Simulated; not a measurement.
# HfGe3O8: the band gap up the ladder of functionals

An exercise on one series of results from a longer session: the logs are not shown, and one member is left open.

Program: an electronic-structure code. PAW datasets, plane waves. Simulation only: spin-unpolarised, and no claim that this is the phase found in nature.

**The system as given**

The cell was relaxed beforehand with r2SCAN.

It is orthorhombic, Pmm2 (No. 25); a = 3.559 Å, b = 6.175 Å, c = 5.695 Å in the conventional setting, 10.43 Å³ an atom. Near Ge stand 4 O at 1.74–1.89 Å; near Ge stand 5 O at 1.77–2.19 Å; near O stand 1 Ge at 1.74 Å and 1 Hf at 1.93 Å; near O stand 2 Ge at 1.77 Å; near O stand 2 Ge at 1.89 Å.

The structure in full:

```
CELL_PARAMETERS angstrom
3.55919 0.00000 0.00000
0.00000 6.17504 0.00000
0.00000 0.00000 5.69495
ATOMIC_POSITIONS crystal
Ge 0.50000 0.00000 0.54983
Ge 0.00000 0.75176 0.95858
O 0.50000 0.77643 0.36369
O 0.00000 0.00000 0.11502
O 0.00000 0.00000 0.66335
O 0.50000 0.75291 0.84085
Hf 0.50000 0.50000 0.52229
Ge 0.00000 0.24824 0.95858
O 0.50000 0.22357 0.36369
O 0.00000 0.50000 0.13594
O 0.00000 0.50000 0.68732
O 0.50000 0.24709 0.84085
```

Set-up of the first run:

input.yaml reads:

```yaml
crystal:
  lattice:
    - [3.559190532, 0.0, 0.0]
    - [0.0, 6.1750449933, 0.0]
    - [0.0, 0.0, 5.6949469396]
  atoms:
    - { symbol: Ge, position: [0.5, 0.0, 0.5498322971] }
    - { symbol: Ge, position: [0.0, 0.7517645908, -0.0414160955] }
    - { symbol: O, position: [0.5, 0.776429262, 0.3636858957] }
    - { symbol: O, position: [0.0, 0.0, 0.1150176112] }
    - { symbol: O, position: [0.0, 0.0, 0.6633465061] }
    - { symbol: O, position: [0.5, 0.7529136059, 0.8408536651] }
    - { symbol: Hf, position: [0.5, 0.5, 0.522293405] }
    - { symbol: Ge, position: [0.0, 0.2482354092, -0.0414160955] }
    - { symbol: O, position: [0.5, 0.223570738, 0.3636858957] }
    - { symbol: O, position: [0.0, 0.5, 0.13594317] }
    - { symbol: O, position: [0.0, 0.5, 0.6873200798] }
    - { symbol: O, position: [0.5, 0.2470863941, 0.8408536651] }
kpoints:
  mp_grid: { grid: [8, 4, 4] }
  band_path:
    path:
      - [[0.0, 0.0, 0.0], [0.5, 2.168278157811e-18, 5.470188869115e-33], [0.5, 0.5, 4.280842346842e-33], [9.981142098408e-35, 0.5, -1.189346522274e-33], [0.0, 0.0, 0.0], [-8.504202470824e-51, -2.772909142861e-49, 0.5], [0.5, 2.168278157811e-18, 0.5], [0.5, 0.5, 0.5], [9.609145426045e-35, 0.5, 0.5], [-8.504202470824e-51, -2.772909142861e-49, 0.5]]
      - [[0.5, 2.168278157811e-18, 5.470188869115e-33], [0.5, 2.168278157811e-18, 0.5]]
      - [[9.981142098408e-35, 0.5, -1.189346522274e-33], [9.609145426045e-35, 0.5, 0.5]]
      - [[0.5, 0.5, 4.280842346842e-33], [0.5, 0.5, 0.5]]
    npoints: 10
hamiltonian:
  xc: pbe
scf:
  occupations: { method: fermi_dirac, width: 0.02 }
  n_extra_bands: 7
output:
  forces: true
  stress: true
  eigenvalues: true
  write_density: true
  write_potential: true
  elf: true
  volumetric_format: npy
```

Steps of the session up to this table: PBE band path; Single point with r2SCAN; HSE06; PBE+SOC at the same geometry; PBE0 at the same geometry.

One table of the session follows, with a row left open; its other results are not shown here.

| level | gap (eV) |
| --- | --- |
| PBE | 1.90 |
| r2SCAN | 2.49 |
| HSE06 | 3.59 |
| PBE+SOC | 1.90 |
| PBE0 | ? |

Q: Estimate the row for PBE0 from the others.

As computed: gap (eV): 4.32. In the column «gap (eV)» it is the highest.

Meshes: PBE 8×4×4, r2SCAN 8×4×4, HSE06 4×2×4, PBE+SOC 8×4×4, PBE0 4×2×4

What this shows: The gap runs from 1.90 eV (PBE+SOC) to 4.32 eV (PBE0). Against HSE06, PBE is short by 1.69 eV, at 53 % of it, and r2SCAN 69 %. PBE0 lies 0.73 eV above HSE06, which differs from it by screening the long-range exchange.

Caveats from the session: Warnings in the runs' records: stress exchange threshold loose, stress scf threshold loose.

Cost: 5 timed runs behind this (inputs of 12 atoms) took 21 s to 1.7 min of wall time each (median 23 s), on one NVIDIA H100 GPU, with 2 threads of AMD EPYC 7R13 (Zen 3). Among them: r2SCAN single point, 21 s; PBE band structure, 22 s; HSE06 single point, 93 s; PBE0 single point, 1.7 min. The times give a sense of scale, and aren't a controlled comparison. The hosts were shared, and the program was a development build.
